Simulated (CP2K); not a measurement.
# BNH2Cl2 (SMILES NB(Cl)Cl): PM6

Aim: the vertical ionisation energy of BNH2Cl2 at PM6, from 2 runs. 

Program for the calculation: CP2K 2026.2.

2 further runs of the same task are left out: 1 that didn't finish, 1 set aside as unsound or not needed.

## 1. The molecule

The species is BNH2Cl2 (6 atoms), meant as a singlet with charge 0. SMILES: `NB(Cl)Cl`. The coordinates come from a PBE0-D4/def2-TZVP relaxation.

Bond lengths: N1–B2 1.384 Å, B2–Cl3 1.761 Å, B2–Cl4 1.761 Å, N1–H5 1.005 Å, N1–H6 1.005 Å. Angles: N1–B2–Cl3 120.3°, N1–B2–Cl4 120.3°, Cl3–B2–Cl4 119.5°, B2–N1–H5 122.3°, B2–N1–H6 122.3°, H5–N1–H6 115.3°.

## 2. Energy and gradient at PM6

File gas.inp:

```
&FORCE_EVAL
  METHOD QUICKSTEP
  &DFT
    CHARGE 0
    MULTIPLICITY 1
    &QS
      METHOD PM6
      EPS_DEFAULT 1.0E-10
      &SE
        &COULOMB
          CUTOFF [angstrom] 50
          RC_RANGE [angstrom] 0
        &END COULOMB
        &EXCHANGE
          CUTOFF [angstrom] 50
          RC_RANGE [angstrom] 0
        &END EXCHANGE
      &END SE
    &END QS
    &POISSON
      PERIODIC NONE
      POISSON_SOLVER ANALYTIC
    &END POISSON
    &SCF
      SCF_GUESS ATOMIC
      EPS_SCF 1.0E-06
      MAX_SCF 30
      &OT ON
        MINIMIZER DIIS
        PRECONDITIONER FULL_SINGLE_INVERSE
      &END OT
      &OUTER_SCF
        EPS_SCF 1.0E-06
        MAX_SCF 5
      &END OUTER_SCF
    &END SCF
    &PRINT
      &MOMENTS
        PERIODIC F
        REFERENCE COM
        MAX_MOMENT 1
      &END MOMENTS
      &MO_CUBES
        NLUMO 5
        NHOMO -1
        WRITE_CUBE F
      &END MO_CUBES
      &HIRSHFELD OFF
      &END HIRSHFELD
    &END PRINT
  &END DFT
  &SUBSYS
    &CELL
      ABC [angstrom] 15.5 15.4 13.5
      PERIODIC NONE
    &END CELL
    &COORD
      N      0.479500     0.537500     0.353200
      B     -0.329000    -0.400500    -0.264400
      Cl    -2.038200    -0.065500    -0.525000
      Cl     0.342900    -1.939100    -0.796300
      H      1.458300     0.378700     0.517300
      H      0.128700     1.425000     0.668800
    &END COORD
    &TOPOLOGY
      &CENTER_COORDINATES
      &END CENTER_COORDINATES
    &END TOPOLOGY
  &END SUBSYS
  &PRINT
    &FORCES ON
    &END FORCES
  &END PRINT
&END FORCE_EVAL

&GLOBAL
  PROJECT_NAME gas
  RUN_TYPE ENERGY_FORCE
  PRINT_LEVEL MEDIUM
&END GLOBAL
```

Launch:

```
$ OMP_NUM_THREADS=1 cp2k.psmp gas.inp > gas.out
```

Output:

```text
CP2K| version string:                                       CP2K version 2026.2
[...]
 GLOBAL| Method name                                                        CP2K
[...]
 GLOBAL| Run type                                                   ENERGY_FORCE
[...]
                             - Atoms:                                          6
[...]
                             - Spherical basis functions:                     28
[...]
 Number of electrons:                                                         24
[...]
     1 OT DIIS     0.80E-01    0.0     0.28059822       -25.5954454679 -2.56E+01
[...]
     7 OT DIIS     0.80E-01    0.0     0.00000081       -28.4648413635 -2.53E-10
  *** SCF run converged in     7 steps ***
  Core-core repulsion energy [eV]:                           1201.43436674007467
  Core Hamiltonian energy [eV]:                             -1230.22059318767879
  Two-electron integral energy [eV]:                        -1491.56299662253559
  Electronic energy [eV]:                                   -1976.00209149894681
  Total energy [eV]:                                         -774.56772475887203
  Atomic reference energy [eV]:                               770.61841169461286
  Heat of formation [kcal/mol]:                               -91.07333003721308
[...]
 SE_DIPOLE| Moment [Debye]         -1.96261065      -2.27772440      -1.49947723
 SE_DIPOLE| Derivative [a.u.]       0.00000000       0.00000000       0.00000000
 *** WARNING in qs_scf_post_se.F:140 :: Printing of MO cube files not ***
 *** implemented for Semi-Empirical method.                           ***
 ENERGY| Total FORCE_EVAL ( QS ) energy [hartree]            -28.464841363578824
 FORCES| Atomic forces [hartree/bohr]
 FORCES|   Atom     x               y               z               |f|
 FORCES|      1  8.68868696E-03  1.01248415E-02  6.65488322E-03   1.49094992E-02
 FORCES|      2 -5.63473638E-03 -6.55839855E-03 -4.31540732E-03   9.66362178E-03
 FORCES|      3  3.22577423E-04 -2.70276440E-03 -1.14044621E-03   2.95120469E-03
 FORCES|      4 -2.84432255E-03 -2.05249533E-04 -7.76545415E-04   2.95555763E-03
 FORCES|      5 -1.77072706E-03  8.64473337E-04 -3.56978562E-05   1.97080258E-03
 FORCES|      6  1.23852160E-03 -1.52290238E-03 -3.86786412E-04   2.00069266E-03
 FORCES| Sum     1.38777878E-16 -7.21644966E-16 -2.08166817E-17
 FORCES| Total atomic force                                       7.35162629E-16
[...]
```

It took 0.83 s on 1 thread of Arm Neoverse N1, shared host; peak memory 0.14 GiB.

## 3. The doublet cation at the same level

File calc.inp:

```
&FORCE_EVAL
    METHOD Quickstep
    &DFT
        CHARGE 1
        MULTIPLICITY 2
        LSD T
        &QS
            METHOD PM6
            EPS_DEFAULT 1.0E-10
            &SE
                &COULOMB
                    CUTOFF [angstrom] 50
                    RC_RANGE [angstrom] 0
                &END COULOMB
                &EXCHANGE
                    CUTOFF [angstrom] 50
                    RC_RANGE [angstrom] 0
                &END EXCHANGE
            &END SE
        &END QS
        &POISSON
            PERIODIC NONE
            POISSON_SOLVER ANALYTIC
        &END POISSON
        &SCF
            SCF_GUESS ATOMIC
            EPS_SCF 1.0E-06
            MAX_SCF 150
            &DIAGONALIZATION
                ALGORITHM STANDARD
            &END DIAGONALIZATION
            &MIXING
                METHOD DIRECT_P_MIXING
                ALPHA 0.4
            &END MIXING
        &END SCF
        &PRINT
            &MOMENTS
                PERIODIC F
                REFERENCE COM
                MAX_MOMENT 1
            &END MOMENTS
            &MO ON
                ENERGIES T
                OCCUPATION_NUMBERS T
                NDIGITS 6
                &EACH
                    QS_SCF 0
                &END EACH
                ADD_LAST NUMERIC
            &END MO
            &HIRSHFELD OFF
            &END HIRSHFELD
        &END PRINT
    &END DFT
    &SUBSYS
        &CELL
            ABC 15.5 15.4 13.5
            PERIODIC NONE
        &END CELL
        &COORD
            N      0.479500     0.537500     0.353200
            B     -0.329000    -0.400500    -0.264400
            Cl    -2.038200    -0.065500    -0.525000
            Cl     0.342900    -1.939100    -0.796300
            H      1.458300     0.378700     0.517300
            H      0.128700     1.425000     0.668800
        &END COORD
        &TOPOLOGY
            &CENTER_COORDINATES
            &END CENTER_COORDINATES
        &END TOPOLOGY
    &END SUBSYS
    &PRINT
        &FORCES ON
        &END FORCES
    &END PRINT
&END FORCE_EVAL
&GLOBAL
    PROJECT_NAME calc
    RUN_TYPE ENERGY_FORCE
    PRINT_LEVEL MEDIUM
&END GLOBAL
```

Launch:

```
$ OMP_NUM_THREADS=1 cp2k.psmp -i calc.inp > calc.out 2>&1
```

Output:

```text
CP2K| version string:                                       CP2K version 2026.2
[...]
 GLOBAL| Method name                                                        CP2K
[...]
 GLOBAL| Run type                                                   ENERGY_FORCE
[...]
                             - Atoms:                                          6
[...]
                             - Spherical basis functions:                     28
[...]
 Number of electrons:                                                         12
[...]
     1 P_Mix/Diag. 0.40E+00    0.0     0.47204161       -25.4287288610 -2.54E+01
[...]
    17 DIIS/Diag.  0.37E-06    0.0     0.00000054       -28.0852929828 -2.20E-11
  *** SCF run converged in    17 steps ***
  Core-core repulsion energy [eV]:                           1201.43436674007467
  Core Hamiltonian energy [eV]:                             -1177.41623854980139
  Two-electron integral energy [eV]:                        -1576.51563253693735
  Electronic energy [eV]:                                   -1965.67405481827018
  Total energy [eV]:                                         -764.23968807819540
  Atomic reference energy [eV]:                               770.61841169461286
  Heat of formation [kcal/mol]:                               147.09687271731718
[...]
 SE_DIPOLE| Moment [Debye]         -4.03119088      -4.67764587      -3.07969252
 SE_DIPOLE| Derivative [a.u.]       0.00000000       0.00000000       0.00000000
 ENERGY| Total FORCE_EVAL ( QS ) energy [hartree]            -28.085292982782484
 FORCES| Atomic forces [hartree/bohr]
 FORCES|   Atom     x               y               z               |f|
 FORCES|      1  4.35555564E-02  5.05733583E-02  3.32875209E-02   7.45842484E-02
 FORCES|      2 -6.93226941E-02 -8.04480556E-02 -5.29654746E-02   1.18671256E-01
 FORCES|      3  2.58434687E-02 -4.46759944E-03  4.21029426E-03   2.65625845E-02
 FORCES|      4 -9.55097745E-03  2.33885418E-02  8.24553763E-03   2.65750625E-02
 FORCES|      5  1.01368739E-02  1.23697899E-03  3.00000363E-03   1.06436061E-02
 FORCES|      6 -6.62227446E-04  9.71677595E-03  4.22211818E-03   1.06151101E-02
 FORCES| Sum    -1.42247325E-16 -6.93889390E-17  4.85722573E-17
 FORCES| Total atomic force                                       1.65554796E-16
[...]
```

Wall time 0.46 s (1 thread of Arm Neoverse N1, shared host); peak memory 0.14 GiB.

## 4. Summary of results

At PM6:

| quantity | value |
| --- | --- |
| singlet BNH2Cl2: total energy | -28.46484 Eh |
| singlet BNH2Cl2: dipole moment | 3.36 D |
| singlet BNH2Cl2: heat of formation at this unrelaxed shape | -91.1 kcal/mol |
| singlet BNH2Cl2: largest force on an atom | 0.767 eV/Å |
| doublet cation: total energy | -28.08529 Eh |
| doublet cation: HOMO energy (highest over α and β) | -15.88 eV |
| doublet cation: heat of formation at this unrelaxed shape | 147.1 kcal/mol |
| doublet cation: largest force on an atom | 6.102 eV/Å |
| vertical ionisation energy (to the doublet cation) | 10.328 eV |

What this shows: The vertical ionisation energy comes to 10.33 eV (997 kJ/mol). The largest force (singlet BNH2Cl2) is 0.77 eV/Å: the shape isn't a stationary point for this species at this level.
